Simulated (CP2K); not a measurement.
# CH9B2P (SMILES B[PH2+][BH2-]C): PM6

What is the energy difference between two shapes of CH9B2P at PM6? 

The calculation is run with CP2K 2026.2.

2 further runs of the same task are left out: 2 set aside as unsound or not needed.

**1. The molecule**

The species is CH9B2P (13 atoms), meant as a singlet with charge 0. As SMILES, `B[PH2+][BH2-]C`. Geometry: relaxed at GFN2-xTB. This is one conformer, not always the lowest.

Bond lengths: B1–P2 1.835 Å, P2–B3 1.983 Å, B3–C4 1.625 Å, B1–H5 1.168 Å, B1–H6 1.168 Å, P2–H7 1.382 Å, P2–H8 1.382 Å, B3–H9 1.194 Å, B3–H10 1.194 Å, C4–H11 1.089 Å, C4–H12 1.090 Å, C4–H13 1.091 Å. Some angles: B1–P2–B3 113.9°, P2–B3–C4 105.9°, B1–P2–H7 109.8°, B1–P2–H8 109.7°, B3–P2–H7 111.7°, B3–P2–H8 111.8°, P2–B1–H5 119.8°, P2–B1–H6 119.4°, P2–B3–H9 103.9°, P2–B3–H10 103.0°.

**2. Energy and forces at PM6**

Contents of qs.inp:

```
&force_eval
  method QUICKSTEP
  &dft
    charge 0
    multiplicity 1
    &qs
      method PM6
      eps_default 1.0E-10
      &se
        &coulomb
          cutoff [angstrom] 50
          rc_range [angstrom] 0
        &end coulomb
        &exchange
          cutoff [angstrom] 50
          rc_range [angstrom] 0
        &end exchange
      &end se
    &end qs
    &poisson
      periodic NONE
      poisson_solver ANALYTIC
    &end poisson
    ! self-consistent field
    &scf
      scf_guess ATOMIC
      eps_scf 1.0E-07
      max_scf 40
      &ot ON
        minimizer DIIS
        preconditioner FULL_ALL
      &end ot
      &outer_scf
        eps_scf 1.0E-07
        max_scf 10
      &end outer_scf
    &end scf
    ! extra output
    &print
      &moments
        periodic F
        reference COM
        max_moment 1
      &end moments
      &mo_cubes
        nlumo 1
        nhomo -1
        write_cube F
      &end mo_cubes
      &hirshfeld OFF
      &end hirshfeld
    &end print
  &end dft
  ! atoms, cell and kinds
  &subsys
    ! vacuum box
    &cell
      abc [angstrom] 16.7 16.9 15.1
      periodic NONE
    &end cell
    &coord
      B     -1.792300     0.992200     0.470580
      P     -0.058980     1.226160    -0.085390
      B      1.132680    -0.302010     0.334220
      C      0.529080    -1.574010    -0.477720
      H     -2.551100     0.430750    -0.217640
      H     -2.094030     1.305070     1.554610
      H     -0.036720     1.536250    -1.431920
      H      0.434920     2.414500     0.417470
      H      1.067330    -0.399510     1.522870
      H      2.197940     0.074880    -0.050280
      H      1.178750    -2.439610    -0.356750
      H     -0.459820    -1.873080    -0.129210
      H      0.452230    -1.391580    -1.550840
    &end coord
    &topology
      &center_coordinates
      &end center_coordinates
    &end topology
  &end subsys
  ! extra output
  &print
    &forces ON
    &end forces
  &end print
&end force_eval
&global
  project qs
  run_type ENERGY_FORCE
  print_level MEDIUM
&end global
```

Command:

```bash
$ OMP_NUM_THREADS=1 cp2k.psmp qs.inp > qs.out
```

What it wrote:

```text
CP2K| version string:                                       CP2K version 2026.2
[...]
 GLOBAL| Method name                                                        CP2K
[...]
 GLOBAL| Run type                                                   ENERGY_FORCE
[...]
                             - Atoms:                                         13
[...]
                             - Spherical basis functions:                     30
[...]
 Number of electrons:                                                         24
[...]
     1 OT DIIS     0.15E+00    0.0     0.31982556       -12.7645051413 -1.28E+01
[...]
    10 OT DIIS     0.15E+00    0.0     0.00000007       -18.2038223245 -9.17E-13
  *** SCF run converged in    10 steps ***
  Core-core repulsion energy [eV]:                           1362.15636445060977
  Core Hamiltonian energy [eV]:                              -748.78453662179447
  Two-electron integral energy [eV]:                        -2217.44604951273595
  Electronic energy [eV]:                                   -1857.50756137816234
  Total energy [eV]:                                         -495.35119692755268
  Atomic reference energy [eV]:                               497.95624366283795
  Heat of formation [kcal/mol]:                                60.07380960301432
[...]
 SE_DIPOLE| Moment [Debye]          3.22043979      -4.46507760       1.21045146
 SE_DIPOLE| Derivative [a.u.]       0.00000000       0.00000000       0.00000000
 *** WARNING in qs_scf_post_se.F:140 :: Printing of MO cube files not ***
 *** implemented for Semi-Empirical method.                           ***
 ENERGY| Total FORCE_EVAL ( QS ) energy [hartree]            -18.203822324464824
 FORCES| Atomic forces [hartree/bohr]
 FORCES|   Atom     x               y               z               |f|
 FORCES|      1 -7.24587990E-02 -1.64916431E-02  2.64938485E-02   7.88934462E-02
 FORCES|      2  4.95204725E-02  1.64699230E-02 -2.16600124E-02   5.65039087E-02
 FORCES|      3  1.07350134E-02 -3.78099441E-02  6.00250909E-03   3.97600617E-02
 FORCES|      4 -2.48127925E-03  6.76446783E-03 -4.87650510E-04   7.22167396E-03
 FORCES|      5 -8.50049002E-03 -4.41421230E-03 -6.86110908E-03   1.17821228E-02
 FORCES|      6 -4.37493701E-03  3.83563924E-03  1.05824815E-02   1.20764695E-02
 FORCES|      7 -1.65801694E-03  2.10688904E-03 -4.39175952E-02   4.39993542E-02
 FORCES|      8  1.61377200E-02  3.36648962E-02  2.35093705E-02   4.41184966E-02
 FORCES|      9  2.11500302E-03 -4.87920918E-03  2.37840045E-03   5.82552218E-03
 FORCES|     10  3.69384697E-03 -1.48717145E-03 -1.99452086E-03   4.45357136E-03
 FORCES|     11  3.70626868E-03  2.30910903E-03  3.30381833E-03   5.47573078E-03
 FORCES|     12  1.27812498E-03 -2.83924476E-06  2.36176918E-03   2.68543576E-03
 FORCES|     13  2.28707271E-03 -6.59049174E-05  2.88690517E-04   2.30616289E-03
[...]
```

Wall time 1.5 s (1 thread of Intel Xeon 6975P-C (Granite Rapids), shared host); peak memory 0.19 GiB.

**3. The distorted shape**

Contents of calc.inp:

```
&FORCE_EVAL
  METHOD QUICKSTEP
  &DFT
    &QS
      METHOD PM6
      EPS_DEFAULT 1.0E-10
      &SE
        &COULOMB
          CUTOFF [angstrom] 50
          RC_RANGE [angstrom] 0
        &END
        &EXCHANGE
          CUTOFF [angstrom] 50
          RC_RANGE [angstrom] 0
        &END
      &END
    &END
    &POISSON
      PERIODIC NONE
      POISSON_SOLVER ANALYTIC
    &END
    # SCF settings
    &SCF
      SCF_GUESS ATOMIC
      EPS_SCF 1.0E-07
      MAX_SCF 40
      &OT
        MINIMIZER DIIS
        PRECONDITIONER FULL_ALL
      &END
      &OUTER_SCF
        EPS_SCF 1.0E-07
        MAX_SCF 10
      &END
    &END
    # extra output
    &PRINT
      &MOMENTS
        PERIODIC F
        REFERENCE COM
        MAX_MOMENT 1
      &END
      &MO_CUBES
        NLUMO 1
        NHOMO -1
        WRITE_CUBE F
      &END
      &HIRSHFELD OFF
      &END
    &END
  &END
  # structure
  &SUBSYS
    &CELL
      ABC 16.8 16.9 15.1
      PERIODIC NONE
    &END
    &COORD
      B     -1.802076     1.005791     0.524196
      P     -0.062698     1.190021    -0.079135
      B      1.141993    -0.270426     0.295866
      C      0.532654    -1.559602    -0.507573
      H     -2.559401     0.413482    -0.234891
      H     -2.098297     1.326299     1.540527
      H     -0.044846     1.560864    -1.444010
      H      0.407146     2.436376     0.450615
      H      1.054425    -0.376612     1.545125
      H      2.198792     0.060505    -0.080407
      H      1.170859    -2.455515    -0.362297
      H     -0.476791    -1.916205    -0.117621
      H      0.444165    -1.383063    -1.549034
    &END
    &TOPOLOGY
      &CENTER_COORDINATES
      &END
    &END
  &END
  &PRINT
    &FORCES ON
    &END
  &END
&END

&GLOBAL
  PROJECT calc
  RUN_TYPE ENERGY_FORCE
  PRINT_LEVEL MEDIUM
&END
```

Command:

```bash
$ OMP_NUM_THREADS=1 cp2k.psmp calc.inp > calc.out
```

What it wrote, shortened:

```text
CP2K| version string:                                       CP2K version 2026.2
[...]
 GLOBAL| Method name                                                        CP2K
[...]
 GLOBAL| Run type                                                   ENERGY_FORCE
[...]
                             - Atoms:                                         13
[...]
                             - Spherical basis functions:                     30
[...]
 Number of electrons:                                                         24
[...]
     1 OT DIIS     0.15E+00    0.0     0.31773980       -12.8389814592 -1.28E+01
[...]
    10 OT DIIS     0.15E+00    0.0     0.00000009       -18.1954724462 -1.61E-12
  *** SCF run converged in    10 steps ***
  Core-core repulsion energy [eV]:                           1358.33812457937984
  Core Hamiltonian energy [eV]:                              -747.06368980714615
  Two-electron integral energy [eV]:                        -2212.79683991423553
  Electronic energy [eV]:                                   -1853.46210976426391
  Total energy [eV]:                                         -495.12398518488413
  Atomic reference energy [eV]:                               497.95624366283795
  Heat of formation [kcal/mol]:                                65.31343727792614
[...]
 SE_DIPOLE| Moment [Debye]          3.57414617      -4.38438195       1.04198631
 SE_DIPOLE| Derivative [a.u.]       0.00000000       0.00000000       0.00000000
 *** WARNING in qs_scf_post_se.F:140 :: Printing of MO cube files not ***
 *** implemented for Semi-Empirical method.                           ***
 ENERGY| Total FORCE_EVAL ( QS ) energy [hartree]            -18.195472446198554
[...]
```

It took 1.3 s on 1 thread of Intel Xeon 6975P-C (Granite Rapids), shared host; peak memory 0.19 GiB.

**4. Outcome**

Level: PM6.

```
                                                  quantity          value
                                 first shape: total energy   -18.20382 Eh
                                first shape: dipole moment         5.64 D
    first shape: heat of formation at this unrelaxed shape  60.1 kcal/mol
                     first shape: largest force on an atom     4.057 eV/Å
                             distorted shape: total energy   -18.19547 Eh
                            distorted shape: dipole moment         5.75 D
distorted shape: heat of formation at this unrelaxed shape  65.3 kcal/mol
                 distorted shape: largest force on an atom     4.729 eV/Å
                    energy change with the atoms displaced       0.227 eV
```

In words: With the atoms displaced the energy rises by 0.23 eV (5.2 kcal/mol). The first shape isn't relaxed at this level, so the change isn't measured from a minimum. The largest force (first shape) is 4.06 eV/Å: the shape isn't a stationary point for this species at this level.
